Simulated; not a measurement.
# CH5GaO2 (SMILES [CH3][Ga]([OH])[OH]) at B3LYP/6-31G(d) (spherical functions)

What is the vertical singlet–triplet gap of CH5GaO2 at B3LYP/6-31G* (spherical functions)? 

The calculation is run with an electronic-structure code.

80 further runs of the same task are left out: 3 that didn't finish, 77 set aside as unsound or not needed. Runs told in other sessions of the task aren't counted.

### 1 Starting point

CH5GaO2 has 9 atoms, charge 0, and is taken as a singlet. SMILES: `[CH3][Ga]([OH])[OH]`. Geometry: relaxed at PBE0-D4/def2-TZVP. This is one conformer, not always the lowest.

Bond lengths: C1–Ga2 1.941 Å, Ga2–O3 1.791 Å, Ga2–O4 1.791 Å, C1–H5 1.090 Å, C1–H6 1.091 Å, C1–H7 1.091 Å, O3–H8 0.959 Å, O4–H9 0.959 Å. Some angles: C1–Ga2–O3 121.3°, C1–Ga2–O4 121.2°, O3–Ga2–O4 117.5°, Ga2–C1–H5 110.5°, Ga2–C1–H6 109.9°, Ga2–C1–H7 110.2°, Ga2–O3–H8 115.4°, Ga2–O4–H9 115.3°, H5–C1–H6 108.9°, H5–C1–H7 109.4°.

### 2 The energy at B3LYP/6-31G(d) (spherical functions)

input.yaml

```yaml
crystal:
  periodic: [false, false, false]
  atoms:
    - {symbol: C, position_ang: [0.139500, 0.740600, -1.385600]}
    - {symbol: Ga, position_ang: [-0.022300, -0.180400, 0.314900]}
    - {symbol: O, position_ang: [0.237900, -1.947500, 0.443200]}
    - {symbol: O, position_ang: [-0.435700, 0.706800, 1.814800]}
    - {symbol: H, position_ang: [0.259800, 0.024500, -2.197900]}
    - {symbol: H, position_ang: [1.005300, 1.404900, -1.368100]}
    - {symbol: H, position_ang: [-0.746600, 1.349900, -1.568800]}
    - {symbol: H, position_ang: [0.141200, -2.314500, 1.323600]}
    - {symbol: H, position_ang: [-0.490700, 0.169600, 2.607000]}
basis:
  gaussian: {orbitals: 6-31G_st_-spherical.json}
hamiltonian: {xc: {name: B3LYP}}
accuracy: high
output: {orbitals: {seedname: orbitals}}
```

The basis set 6-31G* is read from a file made from the Basis Set Exchange's data (not shown).

Launch:

```bash
$ dft run input.yaml --threads 1 --pin off --max-ram 3480MiB --events-out events.jsonl --progress --plain --runs-dir runs
```

Log:

```text
Warning: RAYON_NUM_THREADS=1 ignored (pool sized by the plan → 1); use --threads N
Functional definition: B3LYP
  name "B3LYP"
  parameter a0 = 0.2
  parameter ax = 0.72
  parameter ac = 0.81
  exchange = (1 - a0 - ax)*slater_x + ax*b88_x + a0*exact_x
  correlation = (1 - ac)*vwn_rpa_c + ac*lyp_c
1875 factors; integrals over basis functions are off by at most 4.6e-9 eV
mean field evaluation 1: about -57571.6553 eV, gradient 8.7e1 eV
mean field evaluation 2: about -57544.1448 eV, gradient 1.5e2 eV
mean field evaluation 4: about -57585.3697 eV, gradient 6.5e0 eV
mean field evaluation 8: about -57585.6139 eV, gradient 4.4e-1 eV
mean field evaluation 16: about -57585.6142 eV, gradient 1.8e-5 eV
mean field -57585.61421255 eV, -2116.2322893800 hartree, gradient 6.8e-8 eV, S^2 0.000000; 0 other end points of the search recorded, 0 dependent functions left out
reference -57585.61425609 eV, -2116.2322909799 hartree; 29, 29 occupied and 55, 55 virtual orbitals, 1875 factors
Total energy: -57585.61425609 eV, -2116.2322909799 hartree
```

Run time: 8.7 s. Hardware: 1 thread of Arm Neoverse V2, shared host; peak memory 0.3 GiB.

### 3 The triplet, same level

molecule.yaml

```yaml
crystal:
  periodic: [false, false, false]
  atoms:
    - {symbol: C, position_ang: [0.139500, 0.740600, -1.385600]}
    - {symbol: Ga, position_ang: [-0.022300, -0.180400, 0.314900]}
    - {symbol: O, position_ang: [0.237900, -1.947500, 0.443200]}
    - {symbol: O, position_ang: [-0.435700, 0.706800, 1.814800]}
    - {symbol: H, position_ang: [0.259800, 0.024500, -2.197900]}
    - {symbol: H, position_ang: [1.005300, 1.404900, -1.368100]}
    - {symbol: H, position_ang: [-0.746600, 1.349900, -1.568800]}
    - {symbol: H, position_ang: [0.141200, -2.314500, 1.323600]}
    - {symbol: H, position_ang: [-0.490700, 0.169600, 2.607000]}
basis:
  gaussian:
    orbitals: 6-31G_st_-spherical.json
magnetization:
  spin_polarized: true
  initial_magnetization: 2
hamiltonian:
  xc: {name: B3LYP}
accuracy: high
output: {orbitals: {seedname: orbitals}}
```

The basis set 6-31G* is read from a file made from the Basis Set Exchange's data (not shown).

Launch:

```bash
$ dft run molecule.yaml --threads 1 --pin off --max-ram 3480MiB --events-out events.jsonl --progress --plain --runs-dir runs
```

Log, shortened:

```text
Warning: RAYON_NUM_THREADS=1 ignored (pool sized by the plan → 1); use --threads N
[... 7 set-up lines as earlier in the session ...]
1875 factors; integrals over basis functions are off by at most 4.6e-9 eV
mean field evaluation 1: about -57566.1042 eV, gradient 5.8e1 eV
mean field evaluation 2: about -57511.8034 eV, gradient 1.2e2 eV
mean field evaluation 4: about -57575.6497 eV, gradient 2.6e1 eV
mean field evaluation 8: about -57579.4573 eV, gradient 1.6e0 eV
mean field evaluation 16: about -57579.6284 eV, gradient 1.6e-2 eV
mean field evaluation 32: about -57579.6284 eV, gradient 3.4e-5 eV
mean field evaluation 64: about -57579.5522 eV, gradient 4.7e-1 eV
mean field -57579.62836394 eV, -2116.0123135010 hartree, gradient 8.2e-8 eV, S^2 2.016673; 8 other end points of the search recorded, 0 dependent functions left out
reference -57579.62840724 eV, -2116.0123150923 hartree; 30, 28 occupied and 54, 56 virtual orbitals, 1875 factors
Total energy: -57579.62840724 eV, -2116.0123150923 hartree
```

Wall time 47 s (1 thread of Arm Neoverse V2, shared host); peak memory 0.45 GiB.

### 4 Outcome

At B3LYP/6-31G* (spherical functions):

| quantity | value |
| --- | --- |
| singlet: total energy | -2116.23229 Eh |
| singlet: HOMO energy | -7.87 eV |
| singlet: LUMO energy | -0.46 eV |
| singlet: HOMO–LUMO gap | 7.41 eV |
| triplet: total energy | -2116.01232 Eh |
| triplet: HOMO energy (highest over α and β) | -2.52 eV |
| triplet: ⟨S²⟩ | 2.017 |
| vertical energy of the triplet above the singlet | 5.986 eV |

What this shows: At this shape the triplet lies 5.99 eV (578 kJ/mol) above the singlet.
